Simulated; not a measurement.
# ThAs2 (UAs2 type): an atom of As hops into a vacancy, part 2 of 2

Aim: the barrier for As4 to jump 3.70 Å into the empty As site beside it, in a 2×1×1 supercell of ThAs2 (UAs2 type) with one As atom removed. Both ends are relaxed, then joined by a climbing-image band.

DFT PBE, scalar-relativistic, plane waves, PAW. Earlier steps stand in the parts before.

## Step 7: The band

crystal.atoms is the relaxed first end and neb.final_atoms the relaxed second end.

File input.yaml:

```yaml
crystal:
  lattice:
    - [8.2590546214, 0.0, 0.0]
    - [0.0, 4.1295273107, 0.0]
    - [0.0, 0.0, 8.5344733348]
  atoms:
    - { symbol: Th, position: [0.2606198538, 0.0, 0.2773517589] }
    - { symbol: Th, position: [0.0, 0.5, 0.7305009512] }
    - { symbol: As, position: [0.2418997521, 0.0, 0.6278646872] }
    - { symbol: As, position: [0.0, 0.0, 0.0117416131] }
    - { symbol: As, position: [0.247704249, 0.5, 0.0052952565] }
    - { symbol: Th, position: [0.7393801462, 0.0, 0.2773517589] }
    - { symbol: Th, position: [0.5, 0.5, 0.7175206861] }
    - { symbol: As, position: [0.7581002479, 0.0, 0.6278646872] }
    - { symbol: As, position: [0.5, 0.5, 0.360678417] }
    - { symbol: As, position: [0.5, 0.0, -0.0010470475] }
    - { symbol: As, position: [0.752295751, 0.5, 0.0052952565] }
basis:
  ecutwfc: 420
  ecutrho_ratio: 4
kpoints:
  mp_grid: { grid: [2, 4, 2] }
hamiltonian:
  xc: pbe
scf:
  occupations: { method: gaussian, width: 0.05 }
output:
  forces: true
  stress: false
  eigenvalues: true
neb:
  images: 3
  climbing: immediate
  f_tol: 0.08
  max_iterations: 30
  order_check: false
  final_atoms:
    - { symbol: Th, position: [0.25236775, 0.0, 0.27947255] }
    - { symbol: Th, position: [0.0, 0.5, 0.71894436] }
    - { symbol: As, position: [0.24609517, 0.0, 0.641845] }
    - { symbol: As, position: [0.0, 0.5, 0.35502269] }
    - { symbol: As, position: [0.2609471, 0.5, -0.00165971] }
    - { symbol: Th, position: [0.74763225, 0.0, 0.27947255] }
    - { symbol: Th, position: [0.5, 0.5, 0.71580055] }
    - { symbol: As, position: [0.75390483, 0.0, 0.641845] }
    - { symbol: As, position: [0.5, 0.5, 0.35736013] }
    - { symbol: As, position: [0.5, 0.0, -0.00274429] }
    - { symbol: As, position: [0.7390529, 0.5, -0.00165971] }
```

On the command line:

```bash
dft run input.yaml --threads 8 --pin off --max-ram 12288MiB --backend cpu --events-out ev --progress --plain --runs-dir out
```

The log of the run, cut to the lines that bear on the results:

```text
Warning: neb: disabling space-group detection — the band's intermediate images generally break the endpoint symmetry, so no spatial operation reduces the k-mesh or symmetrises the density, except that a semilocal band can use its path's symmetry ahead of convergence; time reversal is [...]
Warning: RAYON_NUM_THREADS=8 ignored (pool sized by the plan → 8); use --threads N
[...]
Pseudopotentials: kind: paw
Pseudopotential: Th, paw, valence charge 12, recommended cutoff 420 eV (normal), Th.paw
Pseudopotential: As, paw, valence charge 15, recommended cutoff 420 eV (normal), As.paw
Functional definition: PBE
[...]
parallel-image band execution: 3 concurrent image workers
NEB image 0
Crystal: 11 atoms, lattice volume = 291.077 Å³
Basis set: ecut = 420 eV, 5659 PW (Γ), exchange–correlation on 120×60×120 points (8 copies of the dense FFT grid, shifted against one another)
Bands: 92, of which v1, the nominal top of the filled ones, is band 77 counted from 1 (76 counted from 0)
Symmetry: 1 space group operations
k-points: 12 of 16 (time reversal used)
[...]
SCF iter   1: F=—  HF=-86938.176005 eV  |F-HF|=—  |Δ(HF+E_count)|=         —  Δρ=5.85e-3  dr2=1.23e-1  ethr=1.77e-3  ⟨swp⟩=6.6  Hψ=4111  notcnv=0
[...]
NEB image 4
[...]
NEB end point (image 0): max|allowed force component| = 2.883e-2 eV/Å (the criterion of neb.relax_end_points is 1.600e-2)
NEB end point (image 4): max|allowed force component| = 8.101e-3 eV/Å (the criterion of neb.relax_end_points is 1.600e-2)
NEB image 1
[...]
NEB image 2
[...]
NEB image 3
[...]
SCF iter   6: F=—  HF=-86937.380114 eV  |F-HF|=—  |Δ(HF+E_count)|=   2.11e-5  Δρ=2.65e-5  dr2=9.00e-6  ethr=8.41e-8  ⟨swp⟩=2.0  Hψ=1609  notcnv=0  defer=115
```

## Step 8: The log goes on: hop of As into the vacancy

The log, continued, cut to the lines that bear on the results:

```text
SCF iter   7: F=—  HF=-86937.380168 eV  |F-HF|=—  |Δ(HF+E_count)|=   5.40e-5  Δρ=8.36e-6  dr2=6.08e-7  ethr=5.88e-9  ⟨swp⟩=2.0  Hψ=1385  notcnv=0  defer=115
[...]
NEB iter   1: max|band force component| = 4.012e0 eV/Å  barrier→ = 2.7447 eV  barrier← = 3.4389 eV  CI = image 2  Δτ_max = 0.2000 Å  (48 SCF iters)
[...]
NEB iter   2: max|band force component| = 1.450e0 eV/Å  barrier→ = 1.4454 eV  barrier← = 2.1395 eV  CI = image 2  Δτ_max = 0.1982 Å  (31 SCF iters)
NEB image 1
[...]
NEB image 2
[...]
NEB image 3
[...]
SCF iter  10: F=-86938.147402 eV  HF=-86938.147402 eV  |F-HF|=3.78e-10  |Δ(HF+E_count)|=   3.02e-8  Δρ=1.59e-6  dr2=1.83e-8  ethr=6.54e-11  ⟨swp⟩=14.3  Hψ=5530  notcnv=0
[...]
```

## Step 9: The output, continued: hop of As into the vacancy

Output, continued, cut to the lines that bear on the results:

```text
NEB iter   3: max|band force component| = 8.021e-1 eV/Å  barrier→ = 1.1255 eV  barrier← = 1.8197 eV  CI = image 2  Δτ_max = 0.1989 Å  (30 SCF iters)
[...]
NEB iter   7: max|band force component| = 1.077e-1 eV/Å  barrier→ = 0.8690 eV  barrier← = 1.5632 eV  CI = image 2  Δτ_max = 0.0128 Å  (21 SCF iters)
[...]
NEB iter   8: max|band force component| = 3.227e-2 eV/Å  barrier→ = 0.8657 eV  barrier← = 1.5599 eV  CI = image 2  Δτ_max = 0.0000 Å  (17 SCF iters)
SCF converged after 6 iterations
Free energy (F): -86937.318168 eV
[...]
E sigma→0 (E₀):  -86937.317470 eV
Entropy (-TS):   -0.001395 eV (-0.127 meV/atom)
Fermi energy:    12.119718 eV
[...]
--- Forces (eV/Å), atoms counted from 1 ---
  atom   1  Th    -0.02125511    -0.02497875     0.01348539
  atom   2  Th     0.00000028     0.01085268     0.00865402
  atom   3  As    -0.01261175     0.01163255    -0.00700578
[...]
    - [0.0, 0.0, 8.5344733348]
  atoms:
    - { symbol: Th, position: [0.2641991342025078, -0.0224087340222415, 0.2815689503205239] }
    - { symbol: Th, position: [-9.624585212757316e-9, 0.48152060160234905, 0.7644589596560799] }
    - { symbol: As, position: [0.23167545731391578, -0.02557481733822362, 0.6365052416342593] }
    - { symbol: As, position: [7.274025674412974e-9, 0.32595903723227176, 0.1250769479536918] }
    - { symbol: As, position: [0.26626363920865836, 0.5579577133325921, 0.004902750843383927] }
    - { symbol: Th, position: [0.7358008832739135, -0.022408742255934935, 0.2815689329202237] }
    - { symbol: Th, position: [0.4999999911187616, 0.4686475566096017, 0.7168805564965133] }
    - { symbol: As, position: [0.7683245317482802, -0.025574821394224363, 0.6365052374886233] }
    - { symbol: As, position: [0.500000007538137, 0.4740484087473901, 0.3658020899681281] }
    - { symbol: As, position: [0.5000000069379716, -0.020123895193757253, -0.00611384679083977] }
    - { symbol: As, position: [0.7337363510084134, 0.5579576926801766, 0.004902752059411788] }
```

Wall time 2.3 min (8 threads of Arm Neoverse V2, shared host); peak memory 2.2 GiB.

## Step 10: Images and barrier

The 3 inner images lie between the fixed ends 0 and 4. Energy is taken from image 0, and the path length is the program's own coordinate along the band.

```tsv
image	path (Å)	energy (eV)	As4 x y z (Å)	band force (eV/Å)
0	0.000	0.0000	0.00 0.00 0.10	-
1	0.852	0.5122	0.00 0.67 0.53	0.009
2*	1.704	0.8657	0.00 1.35 1.07	0.032
3	2.792	0.1117	0.00 1.89 2.02	0.009
4	3.880	-0.6942	0.00 2.06 3.03	-
```

The star marks the climbing image.

image, energy (eV) and a bar:
```
        0      0.000 #############
        1      0.512 #######################
        2      0.866 ##############################
        3      0.112 ###############
        4     -0.694
```

How the highest energy settled:

```tsv
iteration	highest image above image 0 (eV)	largest band force (eV/Å)
1	2.7447	4.012
2	1.4454	1.450
3	1.1255	0.802
4	0.8973	0.379
5	0.8888	0.408
6	0.8881	0.389
7	0.8690	0.108
8	0.8657	0.032
```

The band as a trajectory file:

```xyz
11
Lattice="8.259 0.000 0.000 0.000 4.130 0.000 0.000 0.000 8.534" Properties=species:S:1:pos:R:3 pbc="T T T" image=0 dE=0.0000
Th    2.152    0.000    2.367
Th    0.000    2.065    6.234
As    1.998    0.000    5.358
As    0.000    0.000    0.100
As    2.046    2.065    0.045
Th    6.107    0.000    2.367
Th    4.130    2.065    6.124
As    6.261    0.000    5.358
As    4.130    2.065    3.078
As    4.130    0.000   -0.009
As    6.213    2.065    0.045
11
Lattice="8.259 0.000 0.000 0.000 4.130 0.000 0.000 0.000 8.534" Properties=species:S:1:pos:R:3 pbc="T T T" image=1 dE=0.5122
Th    2.211   -0.033    2.391
Th    0.000    2.052    6.406
As    1.937   -0.057    5.386
As    0.000    0.675    0.529
As    2.172    2.215    0.066
Th    6.048   -0.033    2.391
Th    4.130    1.963    6.118
As    6.322   -0.057    5.386
As    4.130    2.000    3.110
As    4.130   -0.099   -0.047
As    6.087    2.215    0.066
11
Lattice="8.259 0.000 0.000 0.000 4.130 0.000 0.000 0.000 8.534" Properties=species:S:1:pos:R:3 pbc="T T T" image=2 dE=0.8657
Th    2.182   -0.093    2.403
Th    0.000    1.988    6.524
As    1.913   -0.106    5.432
As    0.000    1.346    1.067
As    2.199    2.304    0.042
Th    6.077   -0.093    2.403
Th    4.130    1.935    6.118
As    6.346   -0.106    5.432
As    4.130    1.958    3.122
As    4.130   -0.083   -0.052
As    6.060    2.304    0.042
11
Lattice="8.259 0.000 0.000 0.000 4.130 0.000 0.000 0.000 8.534" Properties=species:S:1:pos:R:3 pbc="T T T" image=3 dE=0.1117
Th    2.139   -0.070    2.369
Th    0.000    2.014    6.427
As    1.936   -0.072    5.467
As    0.000    1.890    2.019
As    2.211    2.194    0.017
Th    6.120   -0.070    2.369
Th    4.130    1.980    6.074
As    6.323   -0.072    5.467
As    4.130    1.986    3.104
As    4.130   -0.101   -0.063
As    6.048    2.194    0.017
11
Lattice="8.259 0.000 0.000 0.000 4.130 0.000 0.000 0.000 8.534" Properties=species:S:1:pos:R:3 pbc="T T T" image=4 dE=-0.6942
Th    2.084    0.000    2.385
Th    0.000    2.065    6.136
As    2.033    0.000    5.478
As    0.000    2.065    3.030
As    2.155    2.065   -0.014
Th    6.175    0.000    2.385
Th    4.130    2.065    6.109
As    6.227    0.000    5.478
As    4.130    2.065    3.050
As    4.130    0.000   -0.023
As    6.104    2.065   -0.014
```

## Step 11: Outcome

What follows sums up all 2 parts.

```
                    quantity                                        value
 relaxation of the first end   0.23 eV gained, farthest move 0.13 Å (As8)
relaxation of the second end  0.05 eV gained, farthest move 0.09 Å (As11)
            barrier forwards                                      0.87 eV
           barrier backwards                                      1.56 eV
second end relative to first                                    -0.694 eV
               highest image                        2 of 0 to 4, climbing
             band iterations                                            8
```

What this shows: The top lies 0.87 eV above the first end, or 33 kT at room temperature. The second end lies 0.69 eV below the first, so the ends are not equivalent, and the barrier differs by direction (0.87 forwards, 1.56 eV back). The input switches the test of curvatures off, so the top was not shown to be a first-order saddle. The cell of 11 atoms is small, so the barrier is not converged with size. The volume was held, and the relaxed vacancy cell stands at -1.6 GPa. Spin–orbit coupling is left out, though the cell holds Th; in elements this heavy it can shift levels and gaps by tenths of an eV. The k-mesh is coarse, so small energy differences aren't converged.
